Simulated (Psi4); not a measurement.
**B2PLYP/cc-pVDZ (density fitting for correlation) run of AlNH3OF (SMILES [NH2][Al]([OH])[F])**

What is the energy change on altering one bond length of AlNH3OF at B2PLYP/cc-pVDZ (density fitting for correlation)? 

The results are computed with Psi4 1.11.

**1. The structure to begin with**

AlNH3OF: 7 atoms, total charge 0, spin state singlet. SMILES: `[NH2][Al]([OH])[F]`. Geometry: relaxed at PBE0-D4/def2-TZVP. This is one conformer, not always the lowest.

Bond lengths: N1–Al2 1.755 Å, Al2–O3 1.685 Å, Al2–F4 1.644 Å, N1–H5 1.006 Å, N1–H6 1.006 Å, O3–H7 0.954 Å. Angles: N1–Al2–O3 124.9°, N1–Al2–F4 118.1°, O3–Al2–F4 117.0°, Al2–N1–H5 123.7°, Al2–N1–H6 125.7°, Al2–O3–H7 124.9°, H5–N1–H6 110.6°.

**2. A single-point energy at B2PLYP/cc-pVDZ (density fitting for correlation)**

The input, alfh3no.dat:

```
memory 2.2 GB

molecule {
  0 1
  N     -0.569800     0.926800    -0.530800
  Al    -0.133300    -0.630000     0.151800
  O      1.368400    -1.004200     0.819000
  F     -1.265600    -1.822100     0.146500
  H     -1.473200     1.130200    -0.925100
  H      0.029600     1.732300    -0.586700
  H      2.105200    -0.401000     0.879500
  units angstrom
  symmetry c1
}

set basis cc-pVDZ
set puream true
set e_convergence 1e-09
set d_convergence 1e-08
set scf_type pk
set dft_radial_points 99
set dft_spherical_points 590
set num_frozen_docc 8

energy_value = energy("b2plyp")
print_variables()
```

Run with:

```console
$ psi4 alfh3no.dat alfh3no.out -n 1
```

alfh3no.out:

```text
Psi4 1.11 release

   => Loading Basis Set <=

    Name: CC-PVDZ
    Role: ORBITAL
    Keyword: BASIS

         ---------------------------------------------------------
                                   SCF
                              RKS Reference
                        1 Threads,   2098 MiB Core
         ---------------------------------------------------------

  ==> Geometry <==

    Molecular point group: c1
    Full point group: C1

    Geometry (in Angstrom), charge = 0, multiplicity = 1:

       Center              X                  Y                   Z               Mass
    ------------   -----------------  -----------------  -----------------  -----------------
         N           -0.404413682865     1.587783717445    -0.681541865589    14.003074004430
         AL           0.032086317135     0.030983717445     0.001058134411    26.981538530000
         O            1.533786317135    -0.343216282555     0.668258134411    15.994914619570
         F           -1.100213682865    -1.161116282555    -0.004241865589    18.998403162730
         H           -1.307813682865     1.791183717445    -1.075841865589     1.007825032230
         H            0.194986317135     2.393283717445    -0.737441865589     1.007825032230
         H            2.270586317135     0.259983717445     0.728758134411     1.007825032230

  Running in c1 symmetry.

  Rotational constants: A =      0.22055  B =      0.20745  C =      0.10690 [cm^-1]
  Rotational constants: A =   6611.77725  B =   6219.08891  C =   3204.71204 [MHz]
  Nuclear repulsion =  160.681135521526329

  Charge       = 0
  Multiplicity = 1
  Electrons    = 40
  Nalpha       = 20
  Nbeta        = 20

  ==> Algorithm <==

  SCF Algorithm Type is PK.
  DIIS enabled.
  MOM disabled.
  Fractional occupation disabled.
  Guess Type is SAD.
  Energy threshold   = 1.00e-09
  Density threshold  = 1.00e-08
  Integral threshold = 1.00e-12

  ==> Primary Basis <==

  Basis Set: CC-PVDZ
    Blend: CC-PVDZ
    Number of shells: 35
    Number of basis functions: 75
    Number of Cartesian functions: 79
    Spherical Harmonics?: true
    Max angular momentum: 2

  ==> DFT Potential <==

   => LibXC <=

    Version 7.1.2

   => Composite Functional: B2PLYP <=

    B2PLYP Double Hybrid Exchange-Correlation Functional

    Deriv               =              1
    GGA                 =           TRUE
    Meta                =          FALSE

    Exchange Hybrid     =           TRUE
    MP2 Hybrid          =           TRUE

   => Exchange Functionals <=

    0.4700     XC_GGA_X_B88

   => Exact (HF) Exchange <=

    0.5300               HF

   => Correlation Functionals <=

    0.7300     XC_GGA_C_LYP

   => MP2 Correlation <=

    0.2700       MP2

   => LibXC Density Thresholds  <==

    XC_GGA_C_LYP:  1.00E-14
    XC_GGA_X_B88:  1.00E-15

   => Molecular Quadrature <=

    Radial Scheme          =       TREUTLER
    Pruning Scheme         =           NONE
    Nuclear Scheme         =       TREUTLER

    Blocking Scheme        =         OCTREE
    BS radius alpha        =              1
    Pruning alpha          =              1
    Radial Points          =             99
    Spherical Points       =            590
    Total Points           =         391248
    Total Blocks           =           2827
    Max Points             =            256
    Max Functions          =             75
    Weights Tolerance      =       1.00E-15

  ==> Integral Setup <==

  Using in-core PK algorithm.
   Calculation information:
      Number of atoms:                   7
      Number of AO shells:              35
      Number of primitives:            131
      Number of atomic orbitals:        79
      Number of basis functions:        75

      Integral cutoff                 1.00e-12
      Number of threads:                 1

  Performing in-core PK
  Using 8125350 doubles for integral storage.
  We computed 188762 shell quartets total.
  Whereas there are 198765 unique shell quartets.

  ==> DiskJK: Disk-Based J/K Matrices <==

    J tasked:                  Yes
    K tasked:                  Yes
    wK tasked:                  No
    Memory [MiB]:              910
    Schwarz Cutoff:          1E-12

  Cached 100.0% of DFT collocation blocks in 0.648 [GiB].

  Minimum eigenvalue in the overlap matrix is 1.5518661231E-02.
  Reciprocal condition number of the overlap matrix is 3.4325959791E-03.
    Using symmetric orthogonalization.

  ==> Pre-Iterations <==

  SCF Guess: Superposition of Atomic Densities via on-the-fly atomic UHF (no occupation information).

   -------------------------
    Irrep   Nso     Nmo
   -------------------------
     A         75      75
   -------------------------
    Total      75      75
   -------------------------

  ==> Iterations <==

                        Total Energy        Delta E     RMS |[F,P]|

   @RKS iter SAD:  -472.59243985209639   -4.72592e+02   0.00000e+00
   @RKS iter   1:  -473.36161451853553   -7.69175e-01   1.25495e-02 ADIIS/DIIS
   @RKS iter   2:  -473.31763045276881    4.39841e-02   1.33787e-02 ADIIS/DIIS
   @RKS iter   3:  -473.71042556203543   -3.92795e-01   5.39402e-04 ADIIS/DIIS
   @RKS iter   4:  -473.71091862151712   -4.93059e-04   3.33735e-04 ADIIS/DIIS
   @RKS iter   5:  -473.71115179487697   -2.33173e-04   7.58724e-05 DIIS
   @RKS iter   6:  -473.71116588856535   -1.40937e-05   8.73466e-06 DIIS
   @RKS iter   7:  -473.71116613355724   -2.44992e-07   9.09637e-07 DIIS
   @RKS iter   8:  -473.71116613610906   -2.55181e-09   7.11866e-07 DIIS
   @RKS iter   9:  -473.71116613720409   -1.09503e-09   1.03470e-07 DIIS
   @RKS iter  10:  -473.71116613725798   -5.38876e-11   1.56162e-08 DIIS
   @RKS iter  11:  -473.71116613725962   -1.64846e-12   2.23135e-09 DIIS
  Energy and wave function converged.

  ==> Post-Iterations <==

   Electrons on quadrature grid:
      Ntotal   =   40.0000005241 ; deviation = 5.241e-07

    Orbital Energies [Eh]
    ---------------------

    Doubly Occupied:

       1A    -57.089894     2A    -25.316310     3A    -19.718817
       4A    -14.821322     5A     -4.473820     6A     -2.929673
       7A     -2.928184     8A     -2.926625     9A     -1.297185
      10A     -1.114145    11A     -0.950528    12A     -0.587537
      13A     -0.553294    14A     -0.526386    15A     -0.490241
      16A     -0.481433    17A     -0.465649    18A     -0.408950
      19A     -0.397468    20A     -0.324430

    Virtual:

      21A      0.036289    22A      0.076251    23A      0.113907
      24A      0.122489    25A      0.177661    26A      0.179631
      27A      0.200883    28A      0.280409    29A      0.318360
      30A      0.372041    31A      0.398253    32A      0.418693
      33A      0.440550    34A      0.529194    35A      0.654849
      36A      0.671313    37A      0.727579    38A      0.803648
      39A      0.854940    40A      0.906792    41A      1.009029
      42A      1.082012    43A      1.132088    44A      1.228478
      45A      1.260501    46A      1.348482    47A      1.356633
      48A      1.431110    49A      1.470184    50A      1.485200
      51A      1.540100    52A      1.607646    53A      1.615249
      54A      1.786204    55A      1.900465    56A      2.073856
      57A      2.138576    58A      2.198834    59A      2.255415
      60A      2.286683    61A      2.377963    62A      2.511884
      63A      2.550737    64A      2.802310    65A      2.901463
      66A      2.928462    67A      3.079733    68A      3.084250
      69A      3.140991    70A      3.783050    71A      3.798693
      72A      3.803015    73A      3.817549    74A      3.878912
      75A      3.891985

    Final Occupation by Irrep:
              A
    DOCC [    20 ]
    NA   [    20 ]
    NB   [    20 ]

  @RKS Final Energy:  -473.71116613725962

   => Energetics <=

    Nuclear Repulsion Energy =            160.6811355215263291
    One-Electron Energy =                -977.4122962597241440
    Two-Electron Energy =                 364.9994775501242543
    DFT Exchange-Correlation Energy =     -21.9794829491860639
    Empirical Dispersion Energy =           0.0000000000000000
    VV10 Nonlocal Energy =                  0.0000000000000000
    Total Energy =                       -473.7111661372596245

Computation Completed

Properties will be evaluated at   0.000000,   0.000000,   0.000000 [a0]

Properties computed using the SCF density matrix

 Multipole Moments:

 ------------------------------------------------------------------------------------
     Multipole            Electronic (a.u.)      Nuclear  (a.u.)        Total (a.u.)
 ------------------------------------------------------------------------------------

 L = 1.  Multiply by 2.5417464519 to convert [e a0] to [Debye]
 Dipole X            :         -1.6151074            2.1020419            0.4869345
 Dipole Y            :         -3.8906936            5.2268855            1.3361919
 Dipole Z            :          0.7317985           -1.0084989           -0.2767004
 Magnitude           :                                                    1.4488192

 ------------------------------------------------------------------------------------

	total time  =         11 seconds =       0.18 minutes

   => Loading Basis Set <=

    Name: (CC-PVDZ AUX)
    Role: RIFIT
    Keyword: DF_BASIS_MP2

	 --------------------------------------------------------
	                          DF-MP2
	      2nd-Order Density-Fitted Moller-Plesset Theory
	              RMP2 Wavefunction,   1 Threads

	 --------------------------------------------------------

   => Auxiliary Basis Set <=

  Basis Set: (CC-PVDZ AUX)
    Blend: CC-PVDZ-RI
    Number of shells: 96
    Number of basis functions: 286
    Number of Cartesian functions: 333
    Spherical Harmonics?: true
    Max angular momentum: 3

	 --------------------------------------------------------
	                 NBF =    75, NAUX =   286
	 --------------------------------------------------------
	   CLASS    FOCC     OCC    AOCC    AVIR     VIR    FVIR
	   PAIRS       8      20      12      55      55       0
	 --------------------------------------------------------

	-----------------------------------------------------------
	 ==================> DF-MP2 Energies <====================
	-----------------------------------------------------------
	 Reference Energy          =    -473.7111661372596245 [Eh]
	 Singles Energy            =      -0.0000000000000000 [Eh]
	 Same-Spin Energy          =      -0.1941600658022149 [Eh]
	 Opposite-Spin Energy      =      -0.5406123357701854 [Eh]
	 Correlation Energy        =      -0.7347724015724003 [Eh]
	 Total Energy              =    -474.4459385388320243 [Eh]
	-----------------------------------------------------------
	 ================> DF-SCS-MP2 Energies <==================
	-----------------------------------------------------------
	 SCS Same-Spin Scale       =       0.3333333333333333 [-]
	 SCS Opposite-Spin Scale   =       1.2000000000000000 [-]
	 SCS Same-Spin Energy      =      -0.0647200219340716 [Eh]
	 SCS Opposite-Spin Energy  =      -0.6487348029242225 [Eh]
	 SCS Correlation Energy    =      -0.7134548248582941 [Eh]
	 SCS Total Energy          =    -474.4246209621178991 [Eh]
	-----------------------------------------------------------

    B2PLYP Energy Summary
    ---------------------
    DFT Reference Energy                  =  -473.7111661372596245
    Scaled MP2 Correlation                =    -0.1983885484245481
    @Final double-hybrid DFT total energy =  -473.9095546856841565

	total time  =          0 seconds =       0.00 minutes

  Variable Map:
  ----------------------------------------------------------------------------
  "B2PLYP DOUBLE-HYBRID CORRECTION ENERGY" =>      -0.198388548425
  "B2PLYP TOTAL ENERGY"                    =>    -473.909554685684
  "CURRENT ENERGY"                         =>    -473.909554685684
  "CURRENT REFERENCE ENERGY"               =>    -473.711166137260
  "DD SOLVATION ENERGY"                    =>       0.000000000000
  "DFT FUNCTIONAL TOTAL ENERGY"            =>    -473.711166137260
  "DFT TOTAL ENERGY"                       =>    -473.909554685684
  "DFT VV10 ENERGY"                        =>       0.000000000000
  "DFT XC ENERGY"                          =>     -21.979482949186
  "DOUBLE-HYBRID CORRECTION ENERGY"        =>      -0.198388548425
  "GRID ELECTRONS ALPHA"                   =>      20.000000262031
  "GRID ELECTRONS BETA"                    =>      20.000000262031
  "GRID ELECTRONS TOTAL"                   =>      40.000000524063
  "NUCLEAR REPULSION ENERGY"               =>     160.681135521526
  "ONE-ELECTRON ENERGY"                    =>    -977.412296259724
  "PCM POLARIZATION ENERGY"                =>       0.000000000000
  "PE ENERGY"                              =>       0.000000000000
  "SCF ITERATION ENERGY"                   =>    -473.711166137260
  "SCF ITERATIONS"                         =>      11.000000000000
  "SCF TOTAL ENERGY"                       =>    -473.711166137260
  "TWO-ELECTRON ENERGY"                    =>     364.999477550124
  "XC GRID RADIAL POINTS"                  =>      99.000000000000
  "XC GRID SPHERICAL POINTS"               =>     590.000000000000
  "XC GRID TOTAL POINTS"                   =>  391248.000000000000

  Array Variable Map:
  ----------------------------------------------------------------------------
  "CURRENT DIPOLE"                         =>       0.486934544944 ... -0.276700391693 1 by 3
  "SCF DIPOLE"                             =>       0.486934544944 ... -0.276700391693 1 by 3
  "SCF TOTAL ENERGIES"                     =>    -472.592439852096 ... -473.711166137260 1 by 12

    Psi4 run time: 0:00:11.35
```

Run time: 13 s. Hardware: 1 thread of AMD EPYC 7R43 (Zen 3), shared host; peak memory 1.1 GiB.

(Part 1 of 2 ends here.)
